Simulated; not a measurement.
# TeSe4: one candidate of a structure search, part 2 of 2

The task: take a trial cell of TeSe4 to zero force and stress.

DFT PBE, scalar-relativistic, plane waves, PAW.

### Step 4. Final relaxation

The end of the coarse run is made exact in the group found at a tolerance of 0.06 Å and reduced to its primitive cell.

The input, input.yaml:

```yaml
crystal:
  lattice:
    - [5.16628685, 0.0, 0.0]
    - [0.0, 5.16628685, 0.0]
    - [0.0, 0.0, 5.16628685]
  atoms:
    - { symbol: Te, position: [0.0, 0.0, 0.0] }
    - { symbol: Se, position: [0.3096236551, 0.3096236551, 0.3096236551] }
    - { symbol: Se, position: [0.6903763449, 0.6903763449, 0.3096236551] }
    - { symbol: Se, position: [0.3096236551, 0.6903763449, 0.6903763449] }
    - { symbol: Se, position: [0.6903763449, 0.3096236551, 0.6903763449] }
basis:
  ecutwfc: 420
kpoints:
  mp_grid: { grid: [8, 8, 8] }
hamiltonian:
  xc: pbe
scf:
  occupations: { method: gaussian, width: 0.1 }
output:
  forces: true
  stress: true
  eigenvalues: true
relax:
  adjacent_minimum: "off"
  f_tol: 0.01
  max_steps: 80
  cell: { stress_tol: 0.05 }
```

Launch:

```bash
$ dft run input.yaml --threads 1 --pin off --max-ram 2048MiB --backend cpu --events-out ev --progress --plain --runs-dir out
```

The log of the run:

```text
Warning: RAYON_NUM_THREADS=1 ignored (pool sized by the plan → 1); use --threads N
Engine: dft, aarch64-unknown-linux-gnu
Pseudopotentials: kind: paw
Pseudopotential: Te, paw, valence charge 16, recommended cutoff 420 eV (normal), Te.paw
Pseudopotential: Se, paw, valence charge 16, recommended cutoff 420 eV (normal), Se.paw
Functional definition: PBE
  parameter kappa = 0.804
  parameter beta = 0.06672455060314922
  exchange = pbe_x(kappa = kappa, mu = beta*pi^2/3)
  correlation = pbe_c(beta = beta)
Crystal: 5 atoms, lattice volume = 137.891 Å³
Basis set: ecut = 420 eV, 2721 PW (Γ), exchange–correlation on 72×72×72 points (8 copies of the dense FFT grid, shifted against one another)
Bands: 48, of which v1, the nominal top of the filled ones, is band 40 counted from 1 (39 counted from 0)
Symmetry: 24 space group operations
Space group: P-43m (ITA 215), of the structure as read, at distance tolerance 5.2e-5 Å
k-points: 35 of 512 (time reversal used)
Non-local potential: Te, projectors of the file, l = 0: 2, l = 1: 2, l = 2: 2, l = 3: 2
Non-local potential: Se, projectors of the file, l = 0: 2, l = 1: 2, l = 2: 3, l = 3: 1
PAW form: soft (Blöchl's): semilocal exchange-correlation on the pseudo side does not see the compensation charge
PAW one-centre angular grid: Te, 590 points (default); XC on 64 Gauss nodes
PAW one-centre angular grid: Se, 590 points (default); XC on 64 Gauss nodes
Initial density: superposition of atomic densities (neutral atoms: chi_scale 0, normalization atom), corrected by the library's trained network
Initial wavefunctions: pseudopotential atomic-orbital guess
Functional: x = pbe(κ = 0.804, μ = 0.2195149727645171), c = pbe(β = 0.06672455060314922)
SCF iter   1: F=—  HF=-28854.071045 eV  |F-HF|=—  |Δ(HF+E_count)|=         —  Δρ=4.09e-3  dr2=4.27e-2  ethr=1.77e-3  ⟨swp⟩=7.8  Hψ=6696  notcnv=0
preconditioner: auto → LDOS  [metal: Δε(μ)=0.039 eV  Ē_g=9.472 eV  σ=0.100 eV  W_gap=0.22  n_scr=32 (ndim 8)  ℏωp=17.3 eV  f_vac=0.012  D(μ)=4.67/eV (n_scr^D=32)  β→1.0]
SCF iter   2: F=—  HF=-28854.065918 eV  |F-HF|=—  |Δ(HF+E_count)|=   5.13e-3  Δρ=1.44e-3  dr2=6.35e-3  ethr=5.34e-5  ⟨swp⟩=2.0  Hψ=2750  notcnv=0  defer=62
preconditioner: auto → Kerker (q_TF=auto, 2.492 Å⁻¹)  [metal: Δε(μ)=0.018 eV  Ē_g=9.473 eV  σ=0.100 eV  W_gap=0.10  n_scr=32 (ndim 8)  ℏωp=17.3 eV  f_vac=0.009  D(μ)=5.11/eV (n_scr^D=32)  β→0.5]
SCF iter   3: F=—  HF=-28854.063930 eV  |F-HF|=—  |Δ(HF+E_count)|=   1.99e-3  Δρ=5.13e-4  dr2=5.39e-4  ethr=7.94e-6  ⟨swp⟩=2.0  Hψ=2277  notcnv=0  defer=62
SCF iter   4: F=—  HF=-28854.064019 eV  |F-HF|=—  |Δ(HF+E_count)|=   8.84e-5  Δρ=1.30e-4  dr2=4.21e-5  ethr=6.73e-7  ⟨swp⟩=2.0  Hψ=1944  notcnv=0  defer=62
SCF iter   5: F=—  HF=-28854.063912 eV  |F-HF|=—  |Δ(HF+E_count)|=   1.07e-4  Δρ=4.25e-5  dr2=3.82e-6  ethr=5.27e-8  ⟨swp⟩=2.9  Hψ=3102  notcnv=0  defer=62
SCF iter   6: F=—  HF=-28854.063912 eV  |F-HF|=—  |Δ(HF+E_count)|=   4.36e-7  Δρ=1.74e-5  dr2=5.39e-7  ethr=4.78e-9  ⟨swp⟩=2.0  Hψ=3000  notcnv=0  defer=62
SCF iter   7: F=—  HF=-28854.063913 eV  |F-HF|=—  |Δ(HF+E_count)|=   2.73e-7  Δρ=8.00e-6  dr2=1.27e-7  ethr=1.25e-10  ⟨swp⟩=10.0  Hψ=7872  notcnv=0
SCF iter   8: F=-28854.063913 eV  HF=-28854.063913 eV  |F-HF|=3.82e-9  |Δ(HF+E_count)|=   5.88e-8  Δρ=2.50e-6  dr2=9.78e-9  ethr=1.25e-10  ⟨swp⟩=4.0  Hψ=5402  notcnv=0
SCF 1 converged in 8 iterations: F = -28854.063913 eV  dr2 = 9.78e-9
relax step   1: F+E_penalty+E_count = -28854.06391267 eV  Δ(F+E_penalty+E_count) = +0.000e0 eV  max|allowed force component| = 1.709e-3 eV/Å  Δτ_max = 0.0000 Å  P = -0.142 GPa  Ω = 137.891 Å³  (8 SCF iters, dr2 threshold 1.00e-7 eV, accepted)
Crystal: 5 atoms, lattice volume = 137.116 Å³
Initial density: handed on by an earlier stage of this run
Initial wavefunctions: those handed on with the density
iter 1 solved again at ethr=8.26e-8 eV; its pass at ethr=3.10e-3 eV (dr2=6.61e-5 eV) is discarded
SCF iter   1: F=—  HF=-28854.064235 eV  |F-HF|=—  |Δ(HF+E_count)|=         —  Δρ=1.42e-4  dr2=4.87e-5  ethr=8.26e-8  ⟨swp⟩=2.9  Hψ=7273  notcnv=0
preconditioner: auto → Kerker (q_TF=auto, 2.494 Å⁻¹)  [metal: Δε(μ)=0.014 eV  Ē_g=9.496 eV  σ=0.100 eV  W_gap=0.08  n_scr=32 (ndim 8)  ℏωp=17.4 eV  f_vac=0.007  D(μ)=5.02/eV (n_scr^D=32)]
SCF iter   2: F=—  HF=-28854.064119 eV  |F-HF|=—  |Δ(HF+E_count)|=   1.16e-4  Δρ=8.96e-5  dr2=2.10e-5  ethr=6.09e-8  ⟨swp⟩=1.0  Hψ=1680  notcnv=0
SCF iter   3: F=—  HF=-28854.064116 eV  |F-HF|=—  |Δ(HF+E_count)|=   3.19e-6  Δρ=1.82e-5  dr2=1.13e-6  ethr=2.63e-8  ⟨swp⟩=2.0  Hψ=1991  notcnv=0
SCF iter   4: F=—  HF=-28854.064116 eV  |F-HF|=—  |Δ(HF+E_count)|=   1.18e-7  Δρ=1.01e-5  dr2=2.13e-7  ethr=1.42e-9  ⟨swp⟩=2.0  Hψ=3083  notcnv=0
iter 5 did not close the SCF: its close was put off for the readings that it lacked (scf_convergence_deferred on its scf_iter line)
SCF iter   5: F=-28854.064116 eV  HF=-28854.064116 eV  |F-HF|=6.45e-9  |Δ(HF+E_count)|=   7.76e-8  Δρ=2.61e-6  dr2=1.38e-8  ethr=2.67e-10  ⟨swp⟩=2.0  Hψ=2035  notcnv=0
SCF iter   6: F=-28854.064116 eV  HF=-28854.064116 eV  |F-HF|=3.13e-10  |Δ(HF+E_count)|=   8.87e-9  Δρ=8.26e-7  dr2=1.39e-9  ethr=1.72e-11  ⟨swp⟩=2.7  Hψ=5571  notcnv=0
SCF 2 converged in 6 iterations: F = -28854.064116 eV  dr2 = 1.39e-9
relax step   2: F+E_penalty+E_count = -28854.06411586 eV  Δ(F+E_penalty+E_count) = -2.032e-4 eV  max|allowed force component| = 3.839e-3 eV/Å  Δτ_max = 0.0018 Å  P = +0.100 GPa  Ω = 137.116 Å³  energy of the carried Pulay correction = +6.387e-5 eV  (6 SCF iters, dr2 threshold 5.08e-8 eV, accepted)
Crystal: 5 atoms, lattice volume = 137.408 Å³
iter 1 solved again at ethr=6.27e-9 eV; its pass at ethr=3.10e-3 eV (dr2=5.01e-6 eV) is discarded
SCF iter   1: F=—  HF=-28854.064290 eV  |F-HF|=—  |Δ(HF+E_count)|=         —  Δρ=3.82e-5  dr2=2.95e-6  ethr=6.27e-9  ⟨swp⟩=3.0  Hψ=7423  notcnv=0
preconditioner: auto → Kerker (q_TF=auto, 2.493 Å⁻¹)  [metal: Δε(μ)=0.020 eV  Ē_g=9.488 eV  σ=0.100 eV  W_gap=0.11  n_scr=32 (ndim 8)  ℏωp=17.4 eV  f_vac=0.008  D(μ)=5.01/eV (n_scr^D=32)]
SCF iter   2: F=—  HF=-28854.064179 eV  |F-HF|=—  |Δ(HF+E_count)|=   1.12e-4  Δρ=2.42e-5  dr2=1.21e-6  ethr=3.68e-9  ⟨swp⟩=1.2  Hψ=1782  notcnv=0
SCF iter   3: F=—  HF=-28854.064178 eV  |F-HF|=—  |Δ(HF+E_count)|=   1.40e-7  Δρ=6.07e-6  dr2=7.26e-8  ethr=1.51e-9  ⟨swp⟩=2.0  Hψ=2033  notcnv=0
iter 4 did not close the SCF: its close was put off for the readings that it lacked (scf_convergence_deferred on its scf_iter line)
SCF iter   4: F=-28854.064178 eV  HF=-28854.064178 eV  |F-HF|=7.84e-9  |Δ(HF+E_count)|=   1.91e-9  Δρ=2.92e-6  dr2=1.38e-8  ethr=9.08e-11  ⟨swp⟩=2.0  Hψ=3087  notcnv=0
iter 5 did not close the SCF: its close was put off for the readings that it lacked (scf_convergence_deferred on its scf_iter line)
SCF iter   5: F=-28854.064178 eV  HF=-28854.064178 eV  |F-HF|=1.02e-9  |Δ(HF+E_count)|=   9.23e-9  Δρ=8.32e-7  dr2=1.60e-9  ethr=1.72e-11  ⟨swp⟩=2.5  Hψ=2663  notcnv=0
SCF iter   6: F=-28854.064178 eV  HF=-28854.064178 eV  |F-HF|=1.46e-10  |Δ(HF+E_count)|=   1.34e-9  Δρ=3.20e-7  dr2=1.73e-10  ethr=2.01e-12  ⟨swp⟩=2.0  Hψ=5204  notcnv=0
SCF 3 converged in 6 iterations: F = -28854.064178 eV  dr2 = 1.73e-10
relax step   3: F+E_penalty+E_count = -28854.06417842 eV  Δ(F+E_penalty+E_count) = -6.255e-5 eV  max|allowed force component| = 1.710e-3 eV/Å  Δτ_max = 0.0004 Å  P = +0.004 GPa  Ω = 137.408 Å³  energy of the carried Pulay correction = +3.975e-5 eV  (6 SCF iters, dr2 threshold 2.50e-8 eV, accepted)
Initial wavefunctions: pseudopotential atomic-orbital guess (no wavefunctions were taken with the density)
iter 1 solved again at ethr=1.06e-7 eV; its pass at ethr=3.10e-3 eV (dr2=8.48e-5 eV) is discarded
SCF iter   1: F=—  HF=-28854.064251 eV  |F-HF|=—  |Δ(HF+E_count)|=         —  Δρ=2.00e-6  dr2=1.28e-9  ethr=1.06e-7  ⟨swp⟩=3.2  Hψ=10585  notcnv=0
eigensolver tolerance schedule: the retry pair's looser diagonalisation over-reported the residual by 66346.20 of it (diagonalisation noise at an unbounded share of the residual, at the tolerance the schedule requests for it); recorded, not acted on — ethr = c·dr2/N_el stays at c = 1.0e-1
SCF iter   2: F=—  HF=-28854.064140 eV  |F-HF|=—  |Δ(HF+E_count)|=   1.11e-4  Δρ=1.10e-6  dr2=5.60e-10  ethr=1.60e-12  ⟨swp⟩=4.0  Hψ=4584  notcnv=0
SCF iter   3: F=—  HF=-28854.064140 eV  |F-HF|=—  |Δ(HF+E_count)|=  5.75e-10  Δρ=4.10e-7  dr2=1.48e-10  ethr=1.00e-12  ⟨swp⟩=2.0  Hψ=2046  notcnv=0
iter 4 did not close the SCF: its close was put off for the readings that it lacked (scf_convergence_deferred on its scf_iter line)
SCF iter   4: F=-28854.064140 eV  HF=-28854.064140 eV  |F-HF|=1.46e-11  |Δ(HF+E_count)|=  7.28e-11  Δρ=1.13e-7  dr2=2.48e-11  ethr=1.00e-12  ⟨swp⟩=1.0  Hψ=1680  notcnv=0
iter 5 did not close the SCF: its close was put off for the readings that it lacked (scf_convergence_deferred on its scf_iter line)
SCF iter   5: F=-28854.064140 eV  HF=-28854.064140 eV  |F-HF|=7.28e-12  |Δ(HF+E_count)|=  1.46e-11  Δρ=3.88e-8  dr2=3.19e-12  ethr=1.00e-12  ⟨swp⟩=1.0  Hψ=1680  notcnv=0
iter 6 did not close the SCF: its close was put off for the readings that it lacked (scf_convergence_deferred on its scf_iter line)
SCF iter   6: F=-28854.064140 eV  HF=-28854.064140 eV  |F-HF|=3.64e-12  |Δ(HF+E_count)|=  1.09e-11  Δρ=1.08e-8  dr2=1.62e-13  ethr=1.00e-12  ⟨swp⟩=1.0  Hψ=1680  notcnv=0
iter 7 did not close the SCF: its close was put off for the readings that it lacked (scf_convergence_deferred on its scf_iter line)
SCF iter   7: F=-28854.064140 eV  HF=-28854.064140 eV  |F-HF|=7.28e-12  |Δ(HF+E_count)|=  1.09e-11  Δρ=2.11e-9  dr2=7.36e-15  ethr=1.00e-12  ⟨swp⟩=1.0  Hψ=1680  notcnv=0
SCF iter   8: F=-28854.064140 eV  HF=-28854.064140 eV  |F-HF|=1.46e-11  |Δ(HF+E_count)|=  7.28e-12  Δρ=9.55e-10  dr2=1.99e-15  ethr=1.00e-12  ⟨swp⟩=1.9  Hψ=3598  notcnv=0
SCF 4 converged in 8 iterations: F = -28854.064140 eV  dr2 = 1.99e-15
relax step   4: F+E_penalty+E_count = -28854.06413984 eV  Δ(F+E_penalty+E_count) = +3.857e-5 eV  max|allowed force component| = 1.714e-3 eV/Å  Δτ_max = 0.0000 Å  P = +0.004 GPa  Ω = 137.408 Å³  stress off target by 3.81e-3 GPa  SCF on the basis re-selected at this cell (its energy is not comparable with the rows above)  (8 SCF iters)
basis re-selected at this cell: Δ(F+E_penalty+E_count) = +3.857e-5 eV, ΔP = +0.000 GPa vs the last step (what re-selecting the basis moved, of the pressure what is left beyond the Pulay correction that the steps carried, after the strain that the cell walked since its last selection, with what the two solves' SCF thresholds leave and, on support functions, any second-order correction that the steps lacked; it is no measure of the basis error at this ecutwfc). This SCF's stress stands 3.81e-3 GPa from its target on what of the cell is left free (relax.cell.stress_tol is 5.00e-2 GPa) and its largest allowed force component is 1.71e-3 eV/Å (relax.f_tol is 1.00e-2 eV/Å): within both
SCF converged after 8 iterations
Free energy (F): -28854.064140 eV
Harris-Foulkes:  -28854.064140 eV  (|F-HF|=1.46e-11)
Internal energy: -28854.039084 eV  (E = F + TS)
E sigma→0 (E₀):  -28854.051612 eV
Entropy (-TS):   -0.025055 eV (-5.011 meV/atom)
Fermi energy:    7.729754 eV
--- Per-component energies (eV) ---
  E_band       = -1858.543758
  E_kinetic    = 644.961245
  E_local      = -11197.461041  (includes V_loc(G=0)·N_el)
  E_nonlocal   = -2687.474771
  E_hartree    = 5691.299688
  E_xc         = -536.290276
  E_vxc        = -490.270520  (∫ρ·V_xc dr)
  E_paw        = -12310.588825  (= ΣΔE_a)
  E_vpaw       = 489.104537  (= ΣTr[D̂ρ^β])
  E_aug_tail   = -0.002581  (compensation charges beyond the density's cutoff)
  E_ewald      = -8458.482523
  E_smearing   = -0.025055  (= −TS)
  E_closure    = 0.000000  (closes the sum)
  Σ components = -28854.064140   (vs F -28854.064140, Δ=0.00e0)
--- Forces (eV/Å), atoms counted from 1 ---
  atom   1  Te     0.00000000    -0.00000000     0.00000000
  atom   2  Se    -0.00171377    -0.00171377    -0.00171377
  atom   3  Se     0.00171377     0.00171377    -0.00171377
  atom   4  Se    -0.00171377     0.00171377     0.00171377
  atom   5  Se     0.00171377    -0.00171377     0.00171377
  max |Σ_I F_I| component: 5.29e-17 eV/Å
--- Stress (GPa, compression-positive) ---
        0.003812       0.000000      -0.000000
        0.000000       0.003812       0.000000
       -0.000000       0.000000       0.003812
  P = ⅓ Tr σ = 0.0038 GPa (0.038 kbar)
--- Band table (eV; the first three rows and the last of 35) ---
  k-point 0: bands = ["-40.4868", "-40.4737", "-40.4737", "-40.4737", "-40.4341", "-40.4341", "-40.4324", "-40.4324", "-40.4324", "-40.4199", "-40.4199", "-40.4199", "-40.2932", "-40.2932", "-40.2932", "-40.2923", "-40.2923", "-40.2890", "-40.2890", "-40.2890", "-29.5716", "-29.5716", "-29.5716", "-29.5649", "-29.5649", "-7.3848", "-4.3948", "-4.3948", "-4.3948", "-3.4613", "3.8868", "3.8868", "3.9816", "3.9816", "3.9816", "3.9874", "6.8856", "6.8856", "6.8856", "7.3650", "7.3650", "7.3650", "9.7668", "9.7668", "9.7668", "12.9634", "13.1588", "13.1588"]
  k-point 1: bands = ["-40.4868", "-40.4737", "-40.4737", "-40.4737", "-40.4341", "-40.4341", "-40.4324", "-40.4324", "-40.4324", "-40.4199", "-40.4199", "-40.4199", "-40.2933", "-40.2932", "-40.2932", "-40.2923", "-40.2922", "-40.2890", "-40.2890", "-40.2890", "-29.5716", "-29.5716", "-29.5716", "-29.5649", "-29.5649", "-7.3364", "-4.6680", "-4.3895", "-4.3895", "-3.2005", "3.1422", "3.9357", "3.9379", "3.9379", "3.9753", "4.7871", "6.6511", "6.6511", "6.9542", "7.2001", "7.6285", "7.6285", "9.5826", "9.8197", "9.8197", "13.1725", "13.3281", "13.4613"]
  k-point 2: bands = ["-40.4867", "-40.4737", "-40.4737", "-40.4737", "-40.4341", "-40.4341", "-40.4324", "-40.4324", "-40.4324", "-40.4199", "-40.4199", "-40.4199", "-40.2933", "-40.2931", "-40.2931", "-40.2922", "-40.2921", "-40.2891", "-40.2891", "-40.2891", "-29.5717", "-29.5717", "-29.5716", "-29.5649", "-29.5649", "-7.2010", "-5.1345", "-4.3765", "-4.3765", "-2.7713", "2.3933", "3.8269", "3.8269", "4.0682", "4.2169", "5.3337", "6.4497", "6.4497", "6.8190", "7.2128", "7.7930", "7.7930", "9.2160", "10.1131", "10.1131", "13.3027", "13.8144", "14.2460"]
  k-point 34: bands = ["-40.4865", "-40.4738", "-40.4738", "-40.4738", "-40.4340", "-40.4340", "-40.4324", "-40.4324", "-40.4324", "-40.4199", "-40.4199", "-40.4199", "-40.2931", "-40.2931", "-40.2931", "-40.2916", "-40.2916", "-40.2895", "-40.2895", "-40.2895", "-29.5717", "-29.5717", "-29.5717", "-29.5648", "-29.5648", "-6.7004", "-4.7080", "-4.7080", "-4.7080", "-3.6107", "2.3514", "2.3514", "2.3514", "4.4475", "6.6835", "6.6835", "6.6835", "6.7178", "6.7178", "8.4384", "8.4384", "8.4384", "9.3687", "9.3687", "9.3687", "14.4976", "14.4976", "14.4976"]
--- Relaxed structure (3 steps of the walk, 3 accepted, 1 SCFs on fresh bases) ---
  F+E_penalty+E_count = -28854.06413984 eV   max|allowed force component| = 1.714e-3 eV/Å   (the final SCF, on the basis selected at the relaxed cell)
  cell:  # Å, volume = 137.4078 Å³
    - [5.16024680925155, 4.81482486096809e-35, -6.179025238242382e-34]
    - [4.81482486096809e-35, 5.16024680925155, 1.79753461476142e-33]
    - [-6.179025238242382e-34, 1.925929944387236e-33, 5.16024680925155]
  atoms:
    - { symbol: Te, position: [-1.2591660555806772e-20, 6.295830277903316e-21, -2.0986100926346015e-21] }
    - { symbol: Se, position: [0.3094721599747686, 0.3094721599747686, 0.3094721599747686] }
    - { symbol: Se, position: [0.6905278400252314, 0.6905278400252314, 0.3094721599747686] }
    - { symbol: Se, position: [0.3094721599747686, 0.6905278400252314, 0.6905278400252314] }
    - { symbol: Se, position: [0.6905278400252314, 0.3094721599747686, 0.6905278400252314] }
```

It took 97 s on 1 thread of Arm Neoverse V1, shared host; peak memory 0.46 GiB.

The steps of the relaxation:

```
step  energy from step 1 (eV/cell)  largest force component (eV/Å)  pressure (GPa)  volume (Å³)
   1                        0.0000                          0.0017           -0.14       137.89
   2                       -0.0002                          0.0038            0.10       137.12
   3                       -0.0003                          0.0017            0.00       137.41
   4                       -0.0002                          0.0017            0.00       137.41
```

Step 1 is the start. Step 4 repeats the geometry before it on a plane-wave basis chosen anew for that cell, so its energy need not be comparable with the rows above.

|  | before | after | change |
| --- | --- | --- | --- |
| a (Å) | 5.166 | 5.160 | -0.1 % |
| b (Å) | 5.166 | 5.160 | -0.1 % |
| c (Å) | 5.166 | 5.160 | -0.1 % |
| volume (Å³/atom) | 27.58 | 27.48 | -0.4 % |
| shortest distance (Å) | 2.771 | 2.766 | -0.2 % |
| space group (0.01 Å) | P-43m | P-43m | same |

The run keeps the 24 symmetry operations of the start, so it could not have lowered the symmetry.

### Step 5. Changing settings: lower_state_search off

The input, input.yaml:

```yaml
crystal:
  lattice:
    - [5.1602468093, 0.0, 0.0]
    - [0.0, 5.1602468093, 0.0]
    - [0.0, 0.0, 5.1602468093]
  atoms:
    - { symbol: Te, position: [0.0, 0.0, 0.0] }
    - { symbol: Se, position: [0.30947216, 0.30947216, 0.30947216] }
    - { symbol: Se, position: [0.69052784, 0.69052784, 0.30947216] }
    - { symbol: Se, position: [0.30947216, 0.69052784, 0.69052784] }
    - { symbol: Se, position: [0.69052784, 0.30947216, 0.69052784] }
basis:
  ecutwfc: 420
kpoints:
  mp_grid: { grid: [8, 8, 8] }
hamiltonian:
  xc: pbe
scf:
  occupations: { method: gaussian, width: 0.1 }
  lower_state_search: "off"
output:
  forces: true
  eigenvalues: true
  stress: true
```

Launch:

```bash
$ dft run input.yaml --threads 1 --pin off --max-ram 2048MiB --backend cpu --events-out ev --progress --plain --runs-dir out
```

The log of the run, shortened:

```text
Warning: RAYON_NUM_THREADS=1 ignored (pool sized by the plan → 1); use --threads N
[...]
[... 4 set-up lines as earlier in the session ...]
[...]
Crystal: 5 atoms, lattice volume = 137.408 Å³
Basis set: ecut = 420 eV, 2721 PW (Γ), exchange–correlation on 72×72×72 points (8 copies of the dense FFT grid, shifted against one another)
Bands: 48, of which v1, the nominal top of the filled ones, is band 40 counted from 1 (39 counted from 0)
[... 2 set-up lines as earlier in the session ...]
k-points: 35 of 512 (time reversal used)
[...]
SCF iter   1: F=—  HF=-28854.071532 eV  |F-HF|=—  |Δ(HF+E_count)|=         —  Δρ=4.12e-3  dr2=4.35e-2  ethr=1.77e-3  ⟨swp⟩=7.7  Hψ=6689  notcnv=0
[...]
SCF iter   8: F=-28854.064140 eV  HF=-28854.064140 eV  |F-HF|=4.70e-9  |Δ(HF+E_count)|=   5.57e-8  Δρ=2.62e-6  dr2=1.04e-8  ethr=1.25e-10  ⟨swp⟩=4.0  Hψ=5358  notcnv=0
[...]
SCF converged after 8 iterations
Free energy (F): -28854.064140 eV
[...]
E sigma→0 (E₀):  -28854.051612 eV
Entropy (-TS):   -0.025056 eV (-5.011 meV/atom)
Fermi energy:    7.729771 eV
[...]
--- Forces (eV/Å), atoms counted from 1 ---
  atom   1  Te     0.00000000    -0.00000000     0.00000000
  atom   2  Se    -0.00172715    -0.00172715    -0.00172715
  atom   3  Se     0.00172715     0.00172715    -0.00172715
  atom   4  Se    -0.00172715     0.00172715     0.00172715
  atom   5  Se     0.00172715    -0.00172715     0.00172715
[...]
--- Stress (GPa, compression-positive) ---
        0.003808       0.000000      -0.000000
        0.000000       0.003808       0.000000
        0.000000       0.000000       0.003808
  P = ⅓ Tr σ = 0.0038 GPa (0.038 kbar)
--- Band table (eV; the first three rows and the last of 35) ---
[...]
```

It took 23 s on 1 thread of Arm Neoverse V1, shared host; peak memory 0.44 GiB.

```
    run     ending  energy change  pressure (GPa)  gap (eV)  force (eV/Å)  cycles  time
 step 4  converged              0             0.0      0.00          0.00       -  97 s
variant  converged   0.0 meV/atom             0.0      0.00          0.00       8  23 s
```

The changed input (search for lower states) leaves the energy the same to the digits printed.

### Step 6. Outcome

The summary covers parts 1 to 2. Changes of volume or cell count from the first structure of part 1.

| quantity | value |
| --- | --- |
| symmetry at the end (tolerance 0.05 Å) | space group P-43m (No. 215) |
| conventional cell | a = 5.160 Å, b = 5.160 Å, c = 5.160 Å, α = 90.00°, β = 90.00°, γ = 90.00° |
| volume | 27.48 Å³/atom |
| energy over the elements | +0.44 eV/atom |
| gap on the mesh | none (metal) |

**Reading.** The space group P-43m (No. 215) is kept, and the volume per atom shrinks by 14.7 % from the first guess. The formation energy is positive, so the separate elements lie lower. No finished test with a distortion of lower symmetry is shown, so the end may be a saddle point. Spin-orbit coupling is left out for Te.
